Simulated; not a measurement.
**An N vacancy in wurtzite GaN, 95 atoms, charge +3**

Wanted: path and barrier of the jump (PBEsol and HSE06).

Method: density functional theory, PAW datasets, plane waves.

**1. The starting cell**

95 atoms (48 Ga, 47 N); a = 9.548 Å, b = 11.025 Å, c = 10.371 Å, α = 90.00°, β = 90.00°, γ = 90.00°. All atoms were shaken off their sites by about 0.02 Å along each axis. Defect site 1: (0.500, 0.583, 0.438).

The runs, in order: (2) PBEsol relaxation at the single k point (¼, ¼, ¼), on 1 × NVIDIA H100 80GB HBM3 with 11 threads of AMD EPYC 7R13; (3) HSE06 single point at the single k point (¼, ¼, ¼), on 1 × NVIDIA H100 80GB HBM3 with 11 threads of AMD EPYC 7R13; (4) PBEsol band at the single k point (¼, ¼, ¼), on 1 × NVIDIA H100 80GB HBM3 with 11 threads of AMD EPYC 7R13; (5) HSE06 single point at the single k point (¼, ¼, ¼), on 1 × NVIDIA H100 80GB HBM3 with 11 threads of AMD EPYC 7R13.

**2. Relaxing the atoms with PBEsol**

Input file in.yaml:

```yaml
crystal:
  lattice:
    - [9.548238, 0.000000, 0.000000]
    - [0.000000, 11.025355, 0.000000]
    - [0.000000, 0.000000, 10.371236]
  atoms:
    - { symbol: Ga, position: [0.166297, 0.084392, 0.250058] }
    - { symbol: Ga, position: [0.166212, 0.080958, 0.748791] }
    - { symbol: Ga, position: [0.998109, 0.333066, 0.250778] }
    - { symbol: Ga, position: [0.004688, 0.333775, 0.751848] }
    - { symbol: Ga, position: [0.497164, 0.083274, 0.248900] }
    - { symbol: Ga, position: [0.500353, 0.083842, 0.750431] }
    - { symbol: Ga, position: [0.332315, 0.333545, 0.249709] }
    - { symbol: Ga, position: [0.334664, 0.333294, 0.750926] }
    - { symbol: Ga, position: [0.167284, 0.585507, 0.252201] }
    - { symbol: Ga, position: [0.165016, 0.583162, 0.750742] }
    - { symbol: Ga, position: [0.002615, 0.831858, 0.250140] }
    - { symbol: Ga, position: [0.997799, 0.832776, 0.752509] }
    - { symbol: Ga, position: [0.831780, 0.082948, 0.245056] }
    - { symbol: Ga, position: [0.835614, 0.084274, 0.748889] }
    - { symbol: Ga, position: [0.665265, 0.331284, 0.251113] }
    - { symbol: Ga, position: [0.662897, 0.334028, 0.748110] }
    - { symbol: Ga, position: [0.500945, 0.582119, 0.250314] }
    - { symbol: Ga, position: [0.501588, 0.586231, 0.748707] }
    - { symbol: Ga, position: [0.330737, 0.832552, 0.250998] }
    - { symbol: Ga, position: [0.334241, 0.829396, 0.751127] }
    - { symbol: Ga, position: [0.831956, 0.584368, 0.248912] }
    - { symbol: Ga, position: [0.832492, 0.582450, 0.752791] }
    - { symbol: Ga, position: [0.666343, 0.831972, 0.246490] }
    - { symbol: Ga, position: [0.667036, 0.833527, 0.746942] }
    - { symbol: Ga, position: [0.002772, 0.168514, 0.495030] }
    - { symbol: Ga, position: [0.997673, 0.168606, 0.999321] }
    - { symbol: Ga, position: [0.335386, 0.165727, 0.502518] }
    - { symbol: Ga, position: [0.333816, 0.162019, 0.996797] }
    - { symbol: Ga, position: [0.169280, 0.418119, 0.500460] }
    - { symbol: Ga, position: [0.167080, 0.417646, 0.997839] }
    - { symbol: Ga, position: [0.000965, 0.667922, 0.503300] }
    - { symbol: Ga, position: [0.001439, 0.668290, 0.997535] }
    - { symbol: Ga, position: [0.667777, 0.167465, 0.501062] }
    - { symbol: Ga, position: [0.664904, 0.164387, 0.999771] }
    - { symbol: Ga, position: [0.501533, 0.417894, 0.500638] }
    - { symbol: Ga, position: [0.498213, 0.415620, 0.999677] }
    - { symbol: Ga, position: [0.329467, 0.664727, 0.503116] }
    - { symbol: Ga, position: [0.333347, 0.665975, 0.001961] }
    - { symbol: Ga, position: [0.167349, 0.916527, 0.497038] }
    - { symbol: Ga, position: [0.167255, 0.916927, 0.999464] }
    - { symbol: Ga, position: [0.833392, 0.417798, 0.499490] }
    - { symbol: Ga, position: [0.833304, 0.416000, 0.001453] }
    - { symbol: Ga, position: [0.668060, 0.667853, 0.500021] }
    - { symbol: Ga, position: [0.667030, 0.665018, 0.001059] }
    - { symbol: Ga, position: [0.497686, 0.914990, 0.497448] }
    - { symbol: Ga, position: [0.495959, 0.919462, 0.001334] }
    - { symbol: Ga, position: [0.835226, 0.918602, 0.500394] }
    - { symbol: Ga, position: [0.834962, 0.916300, 0.000529] }
    - { symbol: N, position: [0.999212, 0.167757, 0.186902] }
    - { symbol: N, position: [0.002049, 0.167685, 0.691582] }
    - { symbol: N, position: [0.333332, 0.166929, 0.186413] }
    - { symbol: N, position: [0.334057, 0.170582, 0.691572] }
    - { symbol: N, position: [0.168875, 0.415978, 0.189533] }
    - { symbol: N, position: [0.165702, 0.422113, 0.689459] }
    - { symbol: N, position: [0.000284, 0.665089, 0.188608] }
    - { symbol: N, position: [0.001550, 0.669614, 0.686236] }
    - { symbol: N, position: [0.667857, 0.167889, 0.190144] }
    - { symbol: N, position: [0.667706, 0.166938, 0.690588] }
    - { symbol: N, position: [0.501425, 0.416314, 0.188048] }
    - { symbol: N, position: [0.496520, 0.418483, 0.690473] }
    - { symbol: N, position: [0.332707, 0.665811, 0.183187] }
    - { symbol: N, position: [0.332672, 0.663562, 0.685701] }
    - { symbol: N, position: [0.170280, 0.913322, 0.188336] }
    - { symbol: N, position: [0.163582, 0.914477, 0.685810] }
    - { symbol: N, position: [0.833483, 0.414875, 0.186480] }
    - { symbol: N, position: [0.834205, 0.415048, 0.684987] }
    - { symbol: N, position: [0.666200, 0.665935, 0.188306] }
    - { symbol: N, position: [0.665867, 0.667368, 0.689099] }
    - { symbol: N, position: [0.500957, 0.916519, 0.188035] }
    - { symbol: N, position: [0.500969, 0.917612, 0.690008] }
    - { symbol: N, position: [0.834011, 0.917462, 0.188264] }
    - { symbol: N, position: [0.834761, 0.915132, 0.687014] }
    - { symbol: N, position: [0.164673, 0.081078, 0.438663] }
    - { symbol: N, position: [0.165689, 0.083130, 0.943921] }
    - { symbol: N, position: [0.000736, 0.333437, 0.440355] }
    - { symbol: N, position: [0.996600, 0.334210, 0.939160] }
    - { symbol: N, position: [0.498087, 0.082289, 0.439533] }
    - { symbol: N, position: [0.497339, 0.086990, 0.935779] }
    - { symbol: N, position: [0.333953, 0.333011, 0.437902] }
    - { symbol: N, position: [0.333194, 0.335147, 0.938372] }
    - { symbol: N, position: [0.169640, 0.584960, 0.442502] }
    - { symbol: N, position: [0.165882, 0.581939, 0.936313] }
    - { symbol: N, position: [0.994741, 0.831053, 0.440853] }
    - { symbol: N, position: [0.002240, 0.834741, 0.937978] }
    - { symbol: N, position: [0.835379, 0.082830, 0.440835] }
    - { symbol: N, position: [0.833805, 0.083285, 0.938930] }
    - { symbol: N, position: [0.665410, 0.332852, 0.443216] }
    - { symbol: N, position: [0.667939, 0.335390, 0.937883] }
    - { symbol: N, position: [0.497974, 0.585461, 0.939472] }
    - { symbol: N, position: [0.335685, 0.830228, 0.435442] }
    - { symbol: N, position: [0.332357, 0.832319, 0.937615] }
    - { symbol: N, position: [0.834734, 0.584010, 0.436869] }
    - { symbol: N, position: [0.834686, 0.579751, 0.937974] }
    - { symbol: N, position: [0.667711, 0.835107, 0.437003] }
    - { symbol: N, position: [0.670711, 0.835959, 0.937321] }
  symmetry: { detect: false }
kpoints:
  mp_grid: { grid: [1, 1, 1], shift: [0.25, 0.25, 0.25] }
hamiltonian:
  xc: pbesol
total_charge: 3
scf:
  occupations: { method: fermi_dirac, width: 0.01 }
relax:
  f_tol: 0.03
  max_steps: 80
  escape_saddle: false
  adjacent_minimum: "off"
output:
  forces: true
  eigenvalues: true
  populations: true
  charged_corrections: { epsilon: 9.5 }
```

Started as:

```
> dft run in.yaml --threads 11 --pin off --max-ram 154850MiB --runs-dir r --events-out ev --progress --plain --backend cuda --devices 0, --max-vram 75GiB
```

Standard output:

```text
Pseudopotentials: kind: paw
Functional definition: PBEsol
  exchange = pbesol_x
  correlation = pbesol_c
Crystal: 95 atoms, lattice volume = 1091.808 Å³
Basis set: ecut = 420 eV, 21341 PW (Γ), exchange–correlation on 128×150×144 points (8 copies of the dense FFT grid, shifted against one another)
Bands: 523, of which v1, the nominal top of the filled ones, is band 428 counted from 1 (427 counted from 0)
Symmetry: 1 space group operations
k-points: 1
Non-local potential: Ga, projectors of the file, l = 0: 2, l = 1: 2, l = 2: 3, l = 3: 1
Non-local potential: N, projectors of the file, l = 0: 2, l = 1: 2, l = 2: 1
PAW form: soft (Blöchl's): semilocal exchange-correlation on the pseudo side does not see the compensation charge
PAW frozen core: Ga, regenerated for the run's functional, and the local potential with it (the file was generated under x = pbe(κ = 0.804, μ = 0.2195149727645171), c = pbe(β = 0.06672455060314922))
PAW frozen core: N, regenerated for the run's functional, and the local potential with it (the file was generated under x = pbe(κ = 0.804, μ = 0.2195149727645171), c = pbe(β = 0.06672455060314922))
PAW one-centre angular grid: Ga, 590 points (default); XC on 64 Gauss nodes
PAW one-centre angular grid: N, 110 points (default); XC on 64 Gauss nodes
Initial density: superposition of atomic densities (neutral atoms scaled as one to the charged cell's electrons: chi_scale 0, normalization atom), corrected by the library's trained network
Initial wavefunctions: pseudopotential atomic-orbital guess
Functional: x = pbesol(κ = 0.804, μ = 0.12345679012345678), c = pbesol(β = 0.046)
SCF iter   1: F=—  HF=-197545.216548 eV  |F-HF|=—  |Δ(HF+E_count)|=         —  Δρ=1.86e-2  dr2=7.46e0  ethr=1.77e-3  ⟨swp⟩=6.0  Hψ=1927  notcnv=0
preconditioner: auto → Resta (q_TF=auto, 2.620 Å⁻¹)  ε∞=4.9  [insulator: Δε(μ)=0.109 eV  Ē_g=16.680 eV  σ=0.010 eV  W_gap=0.99  n_scr=330 (ndim 8)  ℏωp=32.9 eV  f_vac=0.007  D(μ)=1.73/eV (n_scr^D=0)  ε∞_Penn≈4.9]
SCF iter   2: F=—  HF=-197544.079616 eV  |F-HF|=—  |Δ(HF+E_count)|=    1.14e0  Δρ=8.01e-3  dr2=9.50e-1  ethr=8.71e-4  ⟨swp⟩=2.0  Hψ=609  notcnv=0  defer=90
SCF iter   3: F=—  HF=-197543.848797 eV  |F-HF|=—  |Δ(HF+E_count)|=   2.31e-1  Δρ=3.40e-3  dr2=1.79e-1  ethr=1.11e-4  ⟨swp⟩=3.0  Hψ=863  notcnv=0  defer=90
SCF iter   4: F=—  HF=-197543.819829 eV  |F-HF|=—  |Δ(HF+E_count)|=   2.90e-2  Δρ=1.24e-3  dr2=8.15e-3  ethr=2.09e-5  ⟨swp⟩=2.0  Hψ=852  notcnv=0  defer=90
SCF iter   5: F=—  HF=-197543.819233 eV  |F-HF|=—  |Δ(HF+E_count)|=   5.97e-4  Δρ=4.12e-4  dr2=1.59e-3  ethr=9.53e-7  ⟨swp⟩=2.0  Hψ=956  notcnv=0  defer=90
SCF iter   6: F=—  HF=-197543.819523 eV  |F-HF|=—  |Δ(HF+E_count)|=   2.90e-4  Δρ=1.96e-4  dr2=3.31e-4  ethr=1.86e-7  ⟨swp⟩=2.0  Hψ=814  notcnv=0  defer=90
SCF iter   7: F=—  HF=-197543.819528 eV  |F-HF|=—  |Δ(HF+E_count)|=   5.10e-6  Δρ=5.33e-5  dr2=4.81e-5  ethr=3.87e-8  ⟨swp⟩=2.0  Hψ=841  notcnv=0  defer=90
SCF iter   8: F=-197543.819519 eV  HF=-197543.819525 eV  |F-HF|=5.49e-6  |Δ(HF+E_count)|=   3.73e-6  Δρ=1.60e-5  dr2=4.45e-6  ethr=2.63e-9  ⟨swp⟩=10.0  Hψ=2139  notcnv=0
SCF 1 converged in 8 iterations: F = -197543.819519 eV  dr2 = 4.45e-6
relax step   1: F+E_penalty+E_count = -197543.81951915 eV  Δ(F+E_penalty+E_count) = +0.000e0 eV  max|allowed force component| = 1.639e0 eV/Å  Δτ_max = 0.0000 Å  (8 SCF iters, dr2 threshold 2.25e-5 eV, accepted)
Initial density: handed on by an earlier stage of this run
Initial wavefunctions: those handed on with the density
iter 1 solved again at ethr=2.98e-4 eV; its pass at ethr=3.10e-3 eV (dr2=2.55e0 eV) is discarded
SCF iter   1: F=—  HF=-197544.752088 eV  |F-HF|=—  |Δ(HF+E_count)|=         —  Δρ=8.68e-3  dr2=2.55e0  ethr=2.98e-4  ⟨swp⟩=1.0  Hψ=1216  notcnv=0  defer=90
preconditioner: auto → Resta (q_TF=auto, 2.620 Å⁻¹)  ε∞=5.0  [insulator: Δε(μ)=0.081 eV  Ē_g=16.394 eV  σ=0.010 eV  W_gap=0.97  n_scr=330 (ndim 8)  ℏωp=32.9 eV  f_vac=0.007  D(μ)=6.85/eV (n_scr^D=26)  ε∞_Penn≈5.0]
SCF iter   2: F=—  HF=-197544.692556 eV  |F-HF|=—  |Δ(HF+E_count)|=   5.95e-2  Δρ=4.59e-3  dr2=5.50e-1  ethr=2.98e-4  ⟨swp⟩=3.0  Hψ=443  notcnv=0  defer=90
SCF iter   3: F=—  HF=-197544.630600 eV  |F-HF|=—  |Δ(HF+E_count)|=   6.20e-2  Δρ=2.91e-3  dr2=2.18e-1  ethr=6.42e-5  ⟨swp⟩=2.0  Hψ=606  notcnv=0  defer=90
SCF iter   4: F=—  HF=-197544.640051 eV  |F-HF|=—  |Δ(HF+E_count)|=   9.45e-3  Δρ=4.56e-3  dr2=9.87e-1  ethr=2.54e-5  ⟨swp⟩=3.0  Hψ=823  notcnv=0  defer=90  recentre
SCF iter   5: F=—  HF=-197544.609007 eV  |F-HF|=—  |Δ(HF+E_count)|=   3.10e-2  Δρ=5.96e-4  dr2=1.69e-2  ethr=2.54e-5  ⟨swp⟩=3.0  Hψ=812  notcnv=0  defer=90
SCF iter   6: F=—  HF=-197544.608179 eV  |F-HF|=—  |Δ(HF+E_count)|=   8.28e-4  Δρ=2.23e-4  dr2=2.34e-3  ethr=1.97e-6  ⟨swp⟩=1.0  Hψ=523  notcnv=0  defer=90
SCF iter   7: F=—  HF=-197544.608057 eV  |F-HF|=—  |Δ(HF+E_count)|=   1.22e-4  Δρ=8.20e-5  dr2=2.65e-4  ethr=2.74e-7  ⟨swp⟩=2.0  Hψ=435  notcnv=0  defer=90
SCF iter   8: F=-197544.608029 eV  HF=-197544.608044 eV  |F-HF|=1.46e-5  |Δ(HF+E_count)|=   1.35e-5  Δρ=2.03e-5  dr2=1.68e-5  ethr=1.17e-8  ⟨swp⟩=9.0  Hψ=2199  notcnv=0
SCF 2 converged in 8 iterations: F = -197544.608029 eV  dr2 = 1.68e-5
relax step   2: F+E_penalty+E_count = -197544.60802914 eV  Δ(F+E_penalty+E_count) = -7.885e-1 eV  max|allowed force component| = 9.111e-1 eV/Å  Δτ_max = 0.0506 Å  (8 SCF iters, dr2 threshold 1.00e-4 eV, accepted)
[... from here the SCF cycle lines were not kept, up to the last twenty ...]
preconditioner: auto → Resta (q_TF=auto, 2.620 Å⁻¹)  ε∞=5.0  [insulator: Δε(μ)=0.758 eV  Ē_g=16.411 eV  σ=0.010 eV  W_gap=1.00  n_scr=330 (ndim 8)  ℏωp=32.9 eV  f_vac=0.007  D(μ)=0.00/eV (n_scr^D=0)  ε∞_Penn≈5.0]
relax step   3: F+E_penalty+E_count = -197545.27767634 eV  Δ(F+E_penalty+E_count) = -6.696e-1 eV  max|allowed force component| = 9.231e-1 eV/Å  Δτ_max = 0.1776 Å  (12 SCF iters, dr2 threshold 5.19e-5 eV, accepted)
[... 1 line left out ...]
relax step   4: F+E_penalty+E_count = -197545.74625151 eV  Δ(F+E_penalty+E_count) = -4.686e-1 eV  max|allowed force component| = 7.488e-1 eV/Å  Δτ_max = 0.1956 Å  (6 SCF iters, dr2 threshold 1.00e-4 eV, accepted)
[... 1 line left out ...]
relax step   5: F+E_penalty+E_count = -197545.93437858 eV  Δ(F+E_penalty+E_count) = -1.881e-1 eV  max|allowed force component| = 4.223e-1 eV/Å  Δτ_max = 0.1222 Å  (6 SCF iters, dr2 threshold 1.00e-4 eV, accepted)
[... 5 lines left out ...]
relax step   6: F+E_penalty+E_count = -197545.99318958 eV  Δ(F+E_penalty+E_count) = -5.881e-2 eV  max|allowed force component| = 1.896e-1 eV/Å  Δτ_max = 0.0347 Å  (5 SCF iters, dr2 threshold 5.68e-5 eV, accepted)
[... 7 lines left out ...]
relax step   7: F+E_penalty+E_count = -197546.00476583 eV  Δ(F+E_penalty+E_count) = -1.158e-2 eV  max|allowed force component| = 3.649e-2 eV/Å  Δτ_max = 0.0157 Å  (5 SCF iters, dr2 threshold 7.25e-6 eV, accepted)
SCF iter   1: F=—  HF=-197546.003493 eV  |F-HF|=—  |Δ(HF+E_count)|=         —  Δρ=2.65e-4  dr2=2.88e-4  ethr=3.33e-7  ⟨swp⟩=2.0  Hψ=1043  notcnv=0  defer=90
preconditioner: auto → Resta (q_TF=auto, 2.620 Å⁻¹)  ε∞=5.0  [insulator: Δε(μ)=1.269 eV  Ē_g=16.409 eV  σ=0.010 eV  W_gap=1.00  n_scr=330 (ndim 8)  ℏωp=32.9 eV  f_vac=0.017  D(μ)=0.00/eV (n_scr^D=0)  ε∞_Penn≈5.0]
SCF iter   2: F=—  HF=-197546.003401 eV  |F-HF|=—  |Δ(HF+E_count)|=   9.19e-5  Δρ=1.26e-4  dr2=6.84e-5  ethr=3.36e-8  ⟨swp⟩=2.0  Hψ=990  notcnv=0  defer=90
SCF iter   3: F=—  HF=-197546.005382 eV  |F-HF|=—  |Δ(HF+E_count)|=   1.98e-3  Δρ=2.96e-5  dr2=7.48e-6  ethr=8.00e-9  ⟨swp⟩=2.0  Hψ=812  notcnv=0  defer=90
SCF iter   4: F=—  HF=-197546.005381 eV  |F-HF|=—  |Δ(HF+E_count)|=   8.01e-7  Δρ=7.95e-6  dr2=1.33e-6  ethr=8.74e-10  ⟨swp⟩=2.0  Hψ=861  notcnv=0  defer=90
SCF iter   5: F=—  HF=-197546.005381 eV  |F-HF|=—  |Δ(HF+E_count)|=   1.44e-7  Δρ=4.49e-6  dr2=2.55e-7  ethr=1.55e-10  ⟨swp⟩=3.0  Hψ=857  notcnv=0  defer=90
SCF iter   6: F=-197546.005381 eV  HF=-197546.005381 eV  |F-HF|=9.31e-10  |Δ(HF+E_count)|=   1.04e-7  Δρ=1.11e-6  dr2=1.74e-8  ethr=1.17e-11  ⟨swp⟩=8.0  Hψ=2061  notcnv=0
SCF 8 converged in 6 iterations: F = -197546.005381 eV  dr2 = 1.74e-8
relax step   8: F+E_penalty+E_count = -197546.00538086 eV  Δ(F+E_penalty+E_count) = -6.150e-4 eV  max|allowed force component| = 3.202e-3 eV/Å  Δτ_max = 0.0020 Å  (6 SCF iters, accepted)
SCF converged after 6 iterations
Free energy (F): -197546.005381 eV
Harris-Foulkes:  -197546.005381 eV  (|F-HF|=9.31e-10)
Internal energy: -197546.005381 eV  (E = F + TS)
E sigma→0 (E₀):  -197546.005381 eV
Fermi energy:    10.040280 eV
--- Per-component energies (eV) ---
  E_band       = -416.938815
  E_kinetic    = 11676.465447
  E_local      = -95039.093869  (includes V_loc(G=0)·N_el)
  E_nonlocal   = 22767.782907
  E_hartree    = 43722.355960
  E_xc         = -6042.220764
  E_vxc        = -6313.532852  (∫ρ·V_xc dr)
  E_paw        = -99518.006889  (= ΣΔE_a)
  E_vpaw       = -20953.276452  (= ΣTr[D̂ρ^β])
  E_aug_tail   = 0.001788  (compensation charges beyond the density's cutoff)
  E_ewald      = -75156.033541
  E_core_change = 42.743580  (= ΣΔE_core)
  E_smearing   = -0.000000  (= −TS)
  E_closure    = -0.000000  (closes the sum)
  E_deformation_potential = 53.920450  (in the stress; not in F)
  Σ components = -197546.005381   (vs F -197546.005381, Δ=0.00e0)
--- Forces (eV/Å), atoms counted from 1 ---
  atom   1  Ga    -0.00073564     0.00013535     0.00109650
  atom   2  Ga     0.00017007    -0.00039178     0.00114343
[... 14 atoms left out ...]
  atom  17  Ga     0.00019255    -0.00037028     0.00195457
  atom  18  Ga     0.00040031    -0.00084858     0.00320276
[... 8 atoms left out ...]
  atom  27  Ga    -0.00083909     0.00231478     0.00213651
[... 5 atoms left out ...]
  atom  33  Ga    -0.00013581     0.00250530     0.00166166
[... 1 atom left out ...]
  atom  35  Ga     0.00093893     0.00057806     0.00107416
  atom  36  Ga     0.00006988    -0.00246379     0.00140447
  atom  37  Ga     0.00051031    -0.00075474     0.00144593
  atom  38  Ga    -0.00265187     0.00124604     0.00053215
  atom  39  Ga     0.00274114     0.00064845    -0.00014234
[... 3 atoms left out ...]
  atom  43  Ga    -0.00034474    -0.00111664     0.00135499
  atom  44  Ga     0.00258148     0.00162241     0.00198646
[... 14 atoms left out ...]
  atom  59  N      0.00041588     0.00040821    -0.00224993
[... 2 atoms left out ...]
  atom  62  N     -0.00055234     0.00078730     0.00025290
[... 4 atoms left out ...]
  atom  67  N     -0.00031502    -0.00058634    -0.00252153
[... 13 atoms left out ...]
  atom  81  N     -0.00155394    -0.00025388    -0.00106347
[... 8 atoms left out ...]
  atom  90  N     -0.00017535     0.00088938     0.00006192
[... 5 atoms left out ...]
  max |Σ_I F_I| component: 4.60e-5 eV/Å
--- Charged-cell corrections in eV (Makov–Payne, q = +3.000 e, ε = 9.500) ---
  F (periodic)     = -197546.005381  (uncorrected; the corrections below are reported, never added to it)
  E_corr1          = +1.869470  (monopole, q²α_M/2εL)
  F Makov-Payne    = -197544.135911  (F + E_corr1; no measured alignment; for a localised charge, not one spread in a band: unchecked)
--- Band table (eV) ---
  k-point 0: bands = [... 416 lower levels ..., "8.5651", "8.5785", "8.6225", "8.7169", "8.8397", "8.8857", "8.9634", "8.9859", "9.0180", "9.0502", "9.3064", "9.4066", "10.6739", "12.3689", "12.9244", "12.9951", "13.0994", "13.5162", "13.5851", "13.6973", "13.8173", "13.8723", "13.9772", "14.0621", ... 83 higher levels ...]
--- Relaxed structure (8 steps of the walk, 8 accepted, 0 SCFs on fresh bases) ---
  F+E_penalty+E_count = -197546.00538086 eV   max|allowed force component| = 3.202e-3 eV/Å
  atoms:
    - { symbol: Ga, position: [0.16604161439976006, 0.08367826709296307, 0.2481588415210211] }
    - { symbol: Ga, position: [0.16595738632644777, 0.0834852416600495, 0.750828861917566] }
[... 14 atoms left out ...]
    - { symbol: Ga, position: [0.5000493147442985, 0.5832516566746914, 0.20719692167106968] }
[... 17 atoms left out ...]
    - { symbol: Ga, position: [0.5001279279189752, 0.38268354169998414, 0.5128227658626457] }
[... 1 atom left out ...]
    - { symbol: Ga, position: [0.3013063032818293, 0.6838399888073143, 0.5127077368202749] }
[... 5 atoms left out ...]
    - { symbol: Ga, position: [0.6987119076122644, 0.683795161040902, 0.5127485907265054] }
[... 15 atoms left out ...]
    - { symbol: N, position: [0.5000432244794943, 0.41465993067767687, 0.18818532199798235] }
[... 2 atoms left out ...]
    - { symbol: N, position: [0.33308730780842666, 0.6670229296628901, 0.6903846651151188] }
[... 4 atoms left out ...]
    - { symbol: N, position: [0.6686230870085433, 0.667889494776646, 0.18807765833564094] }
[... 13 atoms left out ...]
    - { symbol: N, position: [0.16747008446635525, 0.5817111208040986, 0.4371167030824103] }
[... 8 atoms left out ...]
    - { symbol: N, position: [0.33428395568822056, 0.8346757379897319, 0.4371538630735442] }
[... 5 atoms left out; the next input holds them all, rounded ...]
--- Löwdin populations: 95 sites ---
  site symbol       q [e]
     0     Ga     12.2252
     1     Ga     12.2291
[... 14 atoms left out ...]
    16     Ga     12.1994
[... 17 atoms left out ...]
    34     Ga     12.2040
[... 1 atom left out ...]
    36     Ga     12.2010
[... 5 atoms left out ...]
    42     Ga     12.2039
[... 15 atoms left out ...]
    58      N      5.6884
[... 2 atoms left out ...]
    61      N      5.6844
[... 4 atoms left out ...]
    66      N      5.6892
[... 13 atoms left out ...]
    80      N      5.6820
[... 8 atoms left out ...]
    89      N      5.6823
[... 5 atoms left out ...]
  spilling = 0.002051 (of n_electrons = 856.000000)
```

Run time: 9 s. Hardware: 1 × NVIDIA H100 80GB HBM3 with 11 threads of AMD EPYC 7R13, shared host; peak host memory 1.5 GiB.

Recorded steps of the relaxation:

```csv
accepted step,energy change (eV),largest force component (eV/Å),SCF cycles
1,0.000,1.639,8
2,-0.789,0.911,8
3,-1.458,0.923,12
4,-1.927,0.749,6
5,-2.115,0.422,6
6,-2.174,0.190,5
7,-2.185,0.036,5
8,-2.186,0.003,6
```

Largest shifts, less the median shift:

```csv
atom,shift (Å),dx,dy,dz
Ga17,0.451,-0.005,0.014,-0.451
Ga35,0.406,-0.010,-0.387,0.123
Ga43,0.368,0.296,0.177,0.129
Ga37,0.353,-0.266,0.212,0.096
Ga16,0.092,0.076,-0.027,0.045
Ga20,0.092,-0.003,0.091,0.013
Ga38,0.087,-0.029,0.032,-0.076
Ga44,0.086,0.033,0.043,-0.066
```

The shell about the vacant site (Å):

```csv
atom,before (Å),after (Å),own shift (Å)
Ga37,1.978,2.329,0.356
Ga43,1.963,2.329,0.366
Ga35,1.936,2.344,0.408
Ga17,1.948,2.395,0.447
N92,3.196,3.174,0.033
N81,3.155,3.175,0.070
N79,3.183,3.189,0.021
N59,3.181,3.190,0.023
```

Top filled level 9.407 eV, lowest empty level 10.674 eV: 1.27 eV apart at the single k point (¼, ¼, ¼).

(Continued in part 2 of 4.)
